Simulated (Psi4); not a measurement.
**SiH3Br (SMILES [SiH3]Br) at wB97X-V/def2-TZVP**

Aim: the energy change on altering one bond length of SiH3Br at wB97X-V/def2-TZVP, from 2 runs. 

Program for the calculation: Psi4 1.11.

### Step 1. The system as given

SiH3Br: 5 atoms, total charge 0, spin state singlet. As SMILES, `[SiH3]Br`. The shape is that of a PBE0-D4/def2-TZVP optimisation.

Bond lengths: Si1–Br2 2.219 Å, Si1–H3 1.481 Å, Si1–H4 1.481 Å, Si1–H5 1.481 Å. Angles: Br2–Si1–H3 108.4°, Br2–Si1–H4 108.4°, Br2–Si1–H5 108.4°, H3–Si1–H4 110.5°, H3–Si1–H5 110.5°, H4–Si1–H5 110.5°.

### Step 2. The energy at wB97X-V/def2-TZVP

brh3si.dat reads:

```
memory 2200 MB

molecule mol {
  0 1
  Si    -0.147420     0.056100    -0.043220
  Br     1.853020    -0.705130     0.543250
  H     -1.064550    -0.105170     1.107850
  H     -0.625550    -0.731350    -1.202270
  H     -0.015510     1.485560    -0.405610
  symmetry c1
}

set globals {
  puream               true
  e_convergence        1e-09
  d_convergence        1e-08
  scf_type             pk
  dft_radial_points    99
  dft_spherical_points 590
}

energy_value, wavefunction = energy("wb97x-v/def2-TZVP", return_wfn=True)
print_variables()
```

Launch:

```
$ psi4 brh3si.dat brh3si.out -n 1
```

brh3si.out:

```text
[...]
  Running in c1 symmetry.
[...]
  Nuclear repulsion =  150.830234135502508
[...]
  Multiplicity = 1
[...]
  Nalpha       = 26
  Nbeta        = 26
[...]
    Number of basis functions: 103
[...]
   @RKS iter   1: -2864.92625286804378   -1.52932e+00   1.39793e-02 ADIIS/DIIS
[...]
   @RKS iter  10: -2865.21412652640947   -1.45519e-11   5.49312e-09 DIIS
[...]
    Orbital Energies [Eh]
    ---------------------
    Doubly Occupied:
       1A   -482.648615     2A    -66.173005     3A    -62.524033
       4A    -56.328931     5A    -56.326665     6A    -56.326665
       7A     -8.793705     8A     -6.621228     9A     -6.613941
      10A     -6.613941    11A     -5.422815    12A     -3.774774
      13A     -3.771129    14A     -3.771129    15A     -2.743556
      16A     -2.741366    17A     -2.741366    18A     -2.735619
      19A     -2.735619    20A     -0.908405    21A     -0.671169
      22A     -0.486159    23A     -0.486156    24A     -0.469458
      25A     -0.398363    26A     -0.398363
[...]
  @RKS Final Energy: -2865.21412652640947
   => Energetics <=
    Nuclear Repulsion Energy =            150.8302341355025078
    One-Electron Energy =               -4285.9822470785911719
    Two-Electron Energy =                1357.4781487349553117
    DFT Exchange-Correlation Energy =     -87.7568111076751194
    Empirical Dispersion Energy =           0.0000000000000000
    VV10 Nonlocal Energy =                  0.2165487893990803
    Total Energy =                      -2865.2141265264090180
[...]
 Multipole Moments:
 ------------------------------------------------------------------------------------
     Multipole            Electronic (a.u.)      Nuclear  (a.u.)        Total (a.u.)
 ------------------------------------------------------------------------------------
 L = 1.  Multiply by 2.5417464519 to convert [e a0] to [Debye]
 Dipole X            :          9.5909744          -10.0739417           -0.4829673
 Dipole Y            :         -3.6496507            3.8334458            0.1837951
 Dipole Z            :          2.8117702           -2.9533757           -0.1416055
 Magnitude           :                                                    0.5358079
[...]
```

Wall time 34 s (1 thread of Intel Xeon 6975P-C (Granite Rapids), shared host); peak memory 1.2 GiB.

### Step 3. The distorted shape at the same level

input.dat reads:

```
memory 2200 mb

molecule {
  0 1
  Si
  Br 1 2.219274
  H 1 1.480573 2 108.39399
  H 1 1.9247 3 110.52687 2 118.65793
  H 1 1.480568 3 110.52673 4 122.68393
  symmetry c1
}

set {
  basis                def2-TZVP
  puream               true
  e_convergence        1e-09
  d_convergence        1e-08
  scf_type             pk
  dft_radial_points    99
  dft_spherical_points 590
}

e, wfn = energy('wb97x-v', return_wfn=True)
```

Launch:

```
$ psi4 input.dat output.dat -n 1
```

output.dat:

```text
[...]
  Running in c1 symmetry.
[...]
  Nuclear repulsion =  149.011624238026457
[...]
  Multiplicity = 1
[...]
  Nalpha       = 26
  Nbeta        = 26
[...]
    Number of basis functions: 103
[...]
   @RKS iter   1: -2864.88430267756985   -1.60663e+00   1.39866e-02 DIIS/ADIIS
[...]
   @RKS iter  10: -2865.17546473916809   -2.63753e-11   9.36106e-09 DIIS
[...]
    Orbital Energies [Eh]
    ---------------------
    Doubly Occupied:
       1A   -482.655080     2A    -66.200485     3A    -62.530410
       4A    -56.335361     5A    -56.333054     6A    -56.333003
       7A     -8.800027     8A     -6.627673     9A     -6.620270
      10A     -6.620108    11A     -5.445174    12A     -3.797030
      13A     -3.794565    14A     -3.793183    15A     -2.749965
      16A     -2.747783    17A     -2.747661    18A     -2.741824
      19A     -2.741824    20A     -0.913773    21A     -0.662333
      22A     -0.493065    23A     -0.477439    24A     -0.448072
      25A     -0.403764    26A     -0.389488
[...]
  @RKS Final Energy: -2865.17546473916809
   => Energetics <=
    Nuclear Repulsion Energy =            149.0116242380264566
    One-Electron Energy =               -4281.9555166709233163
    Two-Electron Energy =                1355.2440437412708434
    DFT Exchange-Correlation Energy =     -87.6921458307862025
    Empirical Dispersion Energy =           0.0000000000000000
    VV10 Nonlocal Energy =                  0.2165297832444571
    Total Energy =                      -2865.1754647391680919
[...]
 Multipole Moments:
 ------------------------------------------------------------------------------------
     Multipole            Electronic (a.u.)      Nuclear  (a.u.)        Total (a.u.)
 ------------------------------------------------------------------------------------
 L = 1.  Multiply by 2.5417464519 to convert [e a0] to [Debye]
 Dipole X            :          0.5661910           -0.3608742            0.2053168
 Dipole Y            :          0.3268786           -0.2083422            0.1185364
 Dipole Z            :         10.9153303          -11.3145189           -0.3991886
 Magnitude           :                                                    0.4642816
[...]
```

Run time: 35 s. Hardware: 1 thread of Intel Xeon 6975P-C (Granite Rapids), shared host; peak memory 1.2 GiB.

### Step 4. What came out

At wB97X-V/def2-TZVP:

```
                                                          quantity           value
                                         first shape: total energy  -2865.21413 Eh
                                        first shape: dipole moment          1.36 D
                                          first shape: HOMO energy       -10.84 eV
                                          first shape: LUMO energy         1.73 eV
                                        first shape: HOMO–LUMO gap        12.57 eV
                                     distorted shape: total energy  -2865.17546 Eh
                                    distorted shape: dipole moment          1.18 D
                                      distorted shape: HOMO energy       -10.60 eV
                                      distorted shape: LUMO energy         1.37 eV
                                    distorted shape: HOMO–LUMO gap        11.97 eV
energy change with the Si1–H4 bond stretched from 1.481 to 1.925 Å        1.052 eV
```

**Reading.** With the Si1–H4 bond stretched from 1.481 to 1.925 Å the energy rises by 1.05 eV (24 kcal/mol). The first shape isn't relaxed at this level, so the change isn't measured from a minimum.
